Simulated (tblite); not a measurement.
# C₄H₁₃P₂Si−: metal-cation adducts

Computed with tblite 0.8.0 and PySCF 2.14.0 and routines of our own; the level stands in each step. Atoms count from 0.

## 1. The starting structure

20 atoms, charge -1, multiplicity 1; geometry from: start built from the parent or by distance geometry.

## 2. Relaxing the molecule with GFN2-xTB

What the job is given:

```
{"job": {"kind": "relax", "xc": "GFN2-xTB", "basis": "xTB"}, "charge": -1, "multiplicity": 1}
C     -2.566400    -0.909800    -1.312400
Si    -1.435800     0.036400    -0.225400
C     -2.311200     1.184200     0.922800
P     -0.162600    -1.378500     0.975400
C      1.389300    -0.329100     1.110800
C      2.369400    -0.633000    -0.035700
P      3.894600     0.441800     0.064600
H     -3.274100    -1.501000    -0.722300
H     -3.159600    -0.223800    -1.927100
H     -2.047500    -1.575800    -1.975000
H     -0.474800     0.795600    -1.040900
H     -1.643100     1.746000     1.553200
H     -2.921200     1.919700     0.358900
H     -3.015300     0.653800     1.565600
H      1.853200    -0.524600     2.068600
H      1.130700     0.742700     1.141400
H      1.922400    -0.463800    -1.005700
H      2.695900    -1.690700     0.011200
H      3.294100     1.644400    -0.362100
H      4.451800     0.086900    -1.171900
```

On the command line:

```bash
$ OMP_NUM_THREADS=1 python redox_run.py task.json out
```

One launch serves the whole session: the jobs run in the order shown.

Q: Estimate the wall time of this first job on 1 thread of Arm Neoverse V1, shared host.

About 4.4 s.
